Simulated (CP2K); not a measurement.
# UPBE/TZV2P-MOLOPT-PBE-GTH (core potential) run of GaClF (SMILES [F][Ga][Cl])

What is the vertical doublet–quartet gap of GaClF at UPBE/TZV2P-MOLOPT-PBE-GTH (core potential)? 

The calculation is run with CP2K 2026.2.

1 further run of the same task is left out (set aside as unsound or not needed).

### 1 Starting point

GaClF: 3 atoms, total charge 0, spin state doublet. SMILES: `[F][Ga][Cl]`. The shape is that of a PBE0-D4/def2-TZVP optimisation.

Bond lengths: F1–Ga2 1.758 Å, Ga2–Cl3 2.157 Å. Angles: F1–Ga2–Cl3 117.7°.

### 2 The energy at UPBE/TZV2P-MOLOPT-PBE-GTH (core potential)

mol.inp reads:

```
&FORCE_EVAL
    METHOD QUICKSTEP
    &DFT
        BASIS_SET_FILE_NAME BASIS_MOLOPT_UZH
        POTENTIAL_FILE_NAME POTENTIAL_UZH
        MULTIPLICITY 2
        LSD T
        &QS
            METHOD GPW
            EPS_DEFAULT 1.0E-10
        &END
        &MGRID
            CUTOFF 400
            REL_CUTOFF 50
            NGRIDS 4
        &END
        &POISSON
            PERIODIC NONE
            POISSON_SOLVER MULTIPOLE
        &END
        &SCF
            SCF_GUESS ATOMIC
            EPS_SCF 1.0E-05
            MAX_SCF 40
            &OT
                MINIMIZER DIIS
                PRECONDITIONER FULL_ALL
            &END
            &OUTER_SCF
                EPS_SCF 1.0E-05
                MAX_SCF 2
            &END
        &END
        &XC
            &XC_FUNCTIONAL PBE
            &END
        &END
        &PRINT
            &MOMENTS
                PERIODIC F
                REFERENCE COM
                MAX_MOMENT 1
            &END
            &MO_CUBES
                NLUMO 2
                NHOMO -1
                WRITE_CUBE F
            &END
            &HIRSHFELD OFF
            &END
        &END
    &END
    &SUBSYS
        &CELL
            ABC 9.8 8.7 8.4
            PERIODIC NONE
        &END
        &COORD
            F      3.517500     4.826250     3.507950
            Ga     5.005000     5.179950     4.374950
            Cl     6.282500     3.520050     4.892050
        &END
        &KIND F
            BASIS_SET TZV2P-MOLOPT-PBE-GTH-q7
            POTENTIAL GTH-PBE-q7
        &END
        &KIND Ga
            BASIS_SET TZV2P-MOLOPT-PBE-GTH-q13
            POTENTIAL GTH-PBE-q13
        &END
        &KIND Cl
            BASIS_SET TZV2P-MOLOPT-PBE-GTH-q7
            POTENTIAL GTH-PBE-q7
        &END
    &END
&END
&GLOBAL
    PROJECT_NAME mol
    RUN_TYPE ENERGY
    PRINT_LEVEL MEDIUM
&END
```

Launch:

```sh
OMP_NUM_THREADS=1 cp2k.psmp -i mol.inp -o mol.out
```

Standard output:

```text
CP2K| version string:                                       CP2K version 2026.2
[...]
 GLOBAL| Method name                                                        CP2K
[...]
 GLOBAL| Run type                                                         ENERGY
[...]
 DFT| Spin unrestricted (spin-polarized) Kohn-Sham calculation               UKS
 DFT| Multiplicity                                                             2
[...]
 DFT| Charge                                                                   0
[...]
 FUNCTIONAL| PBE:
 QS| Method:                                                                 GPW
[...]
 QS| Density cutoff [a.u.]:                                                200.0
[...]
 QS| Relative density cutoff [a.u.]:                                        25.0
[...]
                             - Atoms:                                          3
[...]
                             - Spherical basis functions:                     99
[...]
 Number of electrons:                                                         14
[...]
     1 OT DIIS     0.15E+00    0.8     0.07949240      -112.5451664546 -1.13E+02
[...]
    18 OT DIIS     0.15E+00    0.8     0.00000697      -113.8350268634 -8.68E-08
  *** SCF run converged in    18 steps ***
[...]
  Overlap energy of the core charge distribution:               0.00000001861265
  Self energy of the core charge distribution:               -195.34883688172280
  Core Hamiltonian energy:                                     55.06794812174401
  Hartree energy:                                              44.18095793627059
  Exchange-correlation energy:                                -17.73509605829983
  Total energy:                                              -113.83502686339537
[...]
                     Mulliken Population Analysis
 #  Atom  Element  Kind  Atomic population (alpha,beta) Net charge  Spin moment
       1     F        1         3.740797     3.652586    -0.393382     0.088211
       2     Ga       2         6.514270     5.787600     0.698129     0.726670
       3     Cl       3         3.744933     3.559814    -0.304747     0.185119
 # Total charge and spin       14.000000    13.000000    -0.000000     1.000000
[...]
  Dipole moment [Debye]
    X=  0.8358654E+00 Y=  0.1654711E+01 Z=  0.6565606E+00  Total=      1.9666756
[...]
 WARNING : did not converge in ot_eigensolver
 number of iterations          299  exceeded maximum
 current gradient / target gradient   9.4626059754167704E-005  /    1.0000000000000001E-005
[...]
 HOMO - LUMO gap [eV] :    2.866371
 ENERGY| Total FORCE_EVAL ( QS ) energy [hartree]           -113.835026863395370
[...]
```

Run time: 17 s. Hardware: 1 thread of AMD EPYC 9R45 (Zen 5), shared host; peak memory 0.82 GiB.

### 3 The quartet, same level

run.inp reads:

```
&GLOBAL
 PROJECT_NAME run
 RUN_TYPE ENERGY
 PRINT_LEVEL MEDIUM
&END GLOBAL

&FORCE_EVAL
 METHOD QUICKSTEP
 &DFT
  BASIS_SET_FILE_NAME BASIS_MOLOPT_UZH
  POTENTIAL_FILE_NAME POTENTIAL_UZH
  MULTIPLICITY 4
  SPIN_POLARIZED T
  &QS
   METHOD GPW
   EPS_DEFAULT 1.0E-10
  &END QS
  &MGRID
   CUTOFF 400
   REL_CUTOFF 50
   NGRIDS 4
  &END MGRID
  &POISSON
   PERIODIC NONE
   POISSON_SOLVER MULTIPOLE
  &END POISSON
  &SCF
   SCF_GUESS ATOMIC
   EPS_SCF 1.0E-05
   MAX_SCF 40
   &OT
    MINIMIZER DIIS
    PRECONDITIONER FULL_ALL
   &END OT
   &OUTER_SCF
    EPS_SCF 1.0E-05
    MAX_SCF 2
   &END OUTER_SCF
  &END SCF
  &XC
   &XC_FUNCTIONAL PBE
   &END XC_FUNCTIONAL
  &END XC
  &PRINT
   &MOMENTS
    PERIODIC F
    REFERENCE COM
    MAX_MOMENT 1
   &END MOMENTS
   &MO_CUBES
    NLUMO 2
    NHOMO -1
    WRITE_CUBE F
   &END MO_CUBES
   &HIRSHFELD OFF
   &END HIRSHFELD
  &END PRINT
 &END DFT
 &SUBSYS
  &CELL
   ABC 9.8 8.7 8.4
   PERIODIC NONE
  &END CELL
  &COORD
   F     -1.421100     0.295900    -0.754800
   Ga     0.066400     0.649600     0.112200
   Cl     1.343900    -1.010300     0.629300
  &END COORD
  &TOPOLOGY
   &CENTER_COORDINATES
   &END CENTER_COORDINATES
  &END TOPOLOGY
  &KIND F
   BASIS_SET TZV2P-MOLOPT-PBE-GTH-q7
   POTENTIAL GTH-PBE-q7
  &END KIND
  &KIND Ga
   BASIS_SET TZV2P-MOLOPT-PBE-GTH-q13
   POTENTIAL GTH-PBE-q13
  &END KIND
  &KIND Cl
   BASIS_SET TZV2P-MOLOPT-PBE-GTH-q7
   POTENTIAL GTH-PBE-q7
  &END KIND
 &END SUBSYS
&END FORCE_EVAL
```

Launch:

```sh
OMP_NUM_THREADS=1 cp2k.psmp -i run.inp > run.out 2>&1
```

Standard output, cut to the lines that bear on the results:

```text
CP2K| version string:                                       CP2K version 2026.2
[...]
 GLOBAL| Method name                                                        CP2K
[...]
 GLOBAL| Run type                                                         ENERGY
[...]
 DFT| Spin unrestricted (spin-polarized) Kohn-Sham calculation               UKS
 DFT| Multiplicity                                                             4
[...]
 DFT| Charge                                                                   0
[...]
 FUNCTIONAL| PBE:
 QS| Method:                                                                 GPW
[...]
 QS| Density cutoff [a.u.]:                                                200.0
[...]
 QS| Relative density cutoff [a.u.]:                                        25.0
[...]
                             - Atoms:                                          3
[...]
                             - Spherical basis functions:                     99
[...]
 Number of electrons:                                                         15
[...]
     1 OT DIIS     0.15E+00    0.8     0.07460032      -112.1657184612 -1.12E+02
[...]
    34 OT DIIS     0.15E+00    0.8     0.00000903      -113.6127711982 -3.98E-07
  *** SCF run converged in    34 steps ***
[...]
  Overlap energy of the core charge distribution:               0.00000001861265
  Self energy of the core charge distribution:               -195.34883688172280
  Core Hamiltonian energy:                                     55.12327146364285
  Hartree energy:                                              44.28845159873939
  Exchange-correlation energy:                                -17.67565739747067
  Total energy:                                              -113.61277119819860
[...]
                     Mulliken Population Analysis
 #  Atom  Element  Kind  Atomic population (alpha,beta) Net charge  Spin moment
       1     F        1         3.787819     3.463966    -0.251785     0.323854
       2     Ga       2         7.318800     5.501746     0.179454     1.817054
       3     Cl       3         3.893381     3.034288     0.072331     0.859092
 # Total charge and spin       15.000000    12.000000    -0.000000     3.000000
[...]
  Dipole moment [Debye]
    X=  0.1900523E+01 Y= -0.1556136E+01 Z=  0.9033156E+00  Total=      2.6171599
[...]
 HOMO - LUMO gap [eV] :    0.304858
 ENERGY| Total FORCE_EVAL ( QS ) energy [hartree]           -113.612771198198601
[...]
```

Run time: 95 s. Hardware: 1 thread of AMD EPYC 9R45 (Zen 5), shared host; peak memory 0.82 GiB.

### 4 What came out

Level: UPBE/TZV2P-MOLOPT-PBE-GTH (core potential).

| quantity | value |
| --- | --- |
| doublet: total energy | -113.83503 Eh |
| doublet: dipole moment | 1.97 D |
| doublet: HOMO energy (highest over α and β) | -6.28 eV |
| doublet: LUMO energy (lowest over α and β) | -5.13 eV |
| doublet: ⟨S²⟩ | 0.752 |
| quartet: total energy | -113.61277 Eh |
| quartet: dipole moment | 2.62 D |
| quartet: HOMO energy (highest over α and β) | -2.74 eV |
| quartet: ⟨S²⟩ | 3.754 |
| vertical energy of the quartet above the doublet | 6.048 eV |

What this shows: At this shape the quartet lies 6.05 eV (584 kJ/mol) above the doublet.
